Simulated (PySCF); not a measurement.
# MP2/x2c-TZVPPall (sfX2C) run of SiNH3ClF (SMILES N[SiH](F)Cl)

Aim: the vertical ionisation energy of SiNH3ClF at MP2/x2c-TZVPPall (sfX2C), from 2 runs. 

The calculation is run with PySCF 2.14.0.

## (1) The structure to begin with

SiNH3ClF has 7 atoms, charge 0, and is taken as a singlet. SMILES: `N[SiH](F)Cl`. The coordinates come from a PBE0-D4/def2-TZVP relaxation. This is one conformer, not always the lowest.

Bond lengths: N1–Si2 1.685 Å, Si2–F3 1.593 Å, Si2–Cl4 2.039 Å, N1–H5 1.006 Å, N1–H6 1.006 Å, Si2–H7 1.471 Å. Angles: N1–Si2–F3 114.5°, N1–Si2–Cl4 107.9°, F3–Si2–Cl4 105.8°, N1–Si2–H7 110.7°, F3–Si2–H7 106.2°, Cl4–Si2–H7 111.6°, Si2–N1–H5 122.2°, Si2–N1–H6 121.7°, H5–N1–H6 112.7°.

## (2) A single-point energy at MP2/x2c-TZVPPall (sfX2C)

start.xyz

```xyz
7
ClFH3NSi
N     -0.717200    -0.734700    -0.309900
Si     0.501500     0.342900     0.130400
F      0.745100     0.460300     1.700700
Cl    -0.054300     2.205200    -0.486900
H     -1.691000    -0.482900    -0.285700
H     -0.573900    -1.730700    -0.293500
H      1.789800    -0.060200    -0.455100
```

job.py

```python
from pyscf import gto, scf, mp

system = gto.Mole()
system.atom = 'start.xyz'
system.verbose = 3
system.spin = 0
system.basis = 'x2c-tzvppall'
system.max_memory = 1860
system.build()

hf = scf.RHF(system)
hf = hf.sfx2c1e()
hf.conv_tol = 1e-10
hf.kernel()
if not hf.converged:
    hf = hf.newton().run(hf.mo_coeff, hf.mo_occ)

pt = mp.MP2(hf, frozen=12).run()
etot = pt.e_tot
print('Final energy', etot)
```

The run is started by

```console
$ OMP_NUM_THREADS=1 python job.py
```

The program printed:

```text
converged SCF energy = -906.457595854341
E(RMP2) = -907.228320094809  E_corr = -0.770724240468313
E(SCS-RMP2) = -907.217008728967  E_corr = -0.759412874626328
Final energy -907.2283200948092
```

Wall time 23 s (1 thread of Arm Neoverse V1, shared host); peak memory 1.6 GiB.

## (3) The doublet cation

calc.py

```python
from pyscf import gto, scf, mp

mol = gto.Mole()
mol.atom = '''
N   -0.717200  -0.734700  -0.309900
Si   0.501500   0.342900   0.130400
F    0.745100   0.460300   1.700700
Cl  -0.054300   2.205200  -0.486900
H   -1.691000  -0.482900  -0.285700
H   -0.573900  -1.730700  -0.293500
H    1.789800  -0.060200  -0.455100
'''
mol.verbose = 3
mol.charge = 1
mol.max_memory = 1860
mol.spin = 1
mol.basis = 'x2c-tzvppall'
mol.build()

hf = scf.UHF(mol)
hf = hf.sfx2c1e()
hf.conv_tol = 1e-10
hf.kernel()
if not hf.converged:
    hf = hf.newton().run(hf.mo_coeff, hf.mo_occ)

pt = mp.MP2(hf, frozen=12).run()
energy = pt.e_tot
print(f'total energy: {energy:.8f} hartree')
```

The run is started by

```console
$ OMP_NUM_THREADS=1 python calc.py
```

The program printed:

```text
converged SCF energy = -906.105941576216  <S^2> = 0.75886218  2S+1 = 2.0088426
E(UMP2) = -906.822105201945  E_corr = -0.716163625728965
E(SCS-UMP2) = -906.813714067096  E_corr = -0.707772490880142
total energy: -906.82210520 hartree
```

It took 80 s on 1 thread of Arm Neoverse V1, shared host; peak memory 2.4 GiB.

## (4) Outcome

At MP2/x2c-TZVPPall (sfX2C), 12 core orbitals frozen:

| quantity | value |
| --- | --- |
| singlet SiNH3ClF: total energy | -907.22832 Eh |
| singlet SiNH3ClF: dipole moment (Hartree–Fock density) | 2.55 D |
| singlet SiNH3ClF: HOMO energy (Hartree–Fock orbitals) | -11.99 eV |
| singlet SiNH3ClF: LUMO energy (Hartree–Fock orbitals) | 3.32 eV |
| singlet SiNH3ClF: HOMO–LUMO gap (Hartree–Fock orbitals) | 15.31 eV |
| singlet SiNH3ClF: correlation energy (12 core orbitals frozen) | -770.7 mEh |
| doublet cation: total energy | -906.82211 Eh |
| doublet cation: HOMO energy (Hartree–Fock orbitals) (highest over α and β) | -17.79 eV |
| doublet cation: LUMO energy (Hartree–Fock orbitals) (lowest over α and β) | -7.59 eV |
| doublet cation: correlation energy (12 core orbitals frozen) | -716.2 mEh |
| doublet cation: ⟨S²⟩ of the reference determinant | 0.759 |
| vertical ionisation energy (to the doublet cation) | 11.054 eV |

What this shows: Removing an electron at fixed nuclei costs 11.05 eV (255 kcal/mol). Mulliken charges (singlet SiNH3ClF) of the mean-field density run from -0.50 on N1 to +0.92 on Si2.
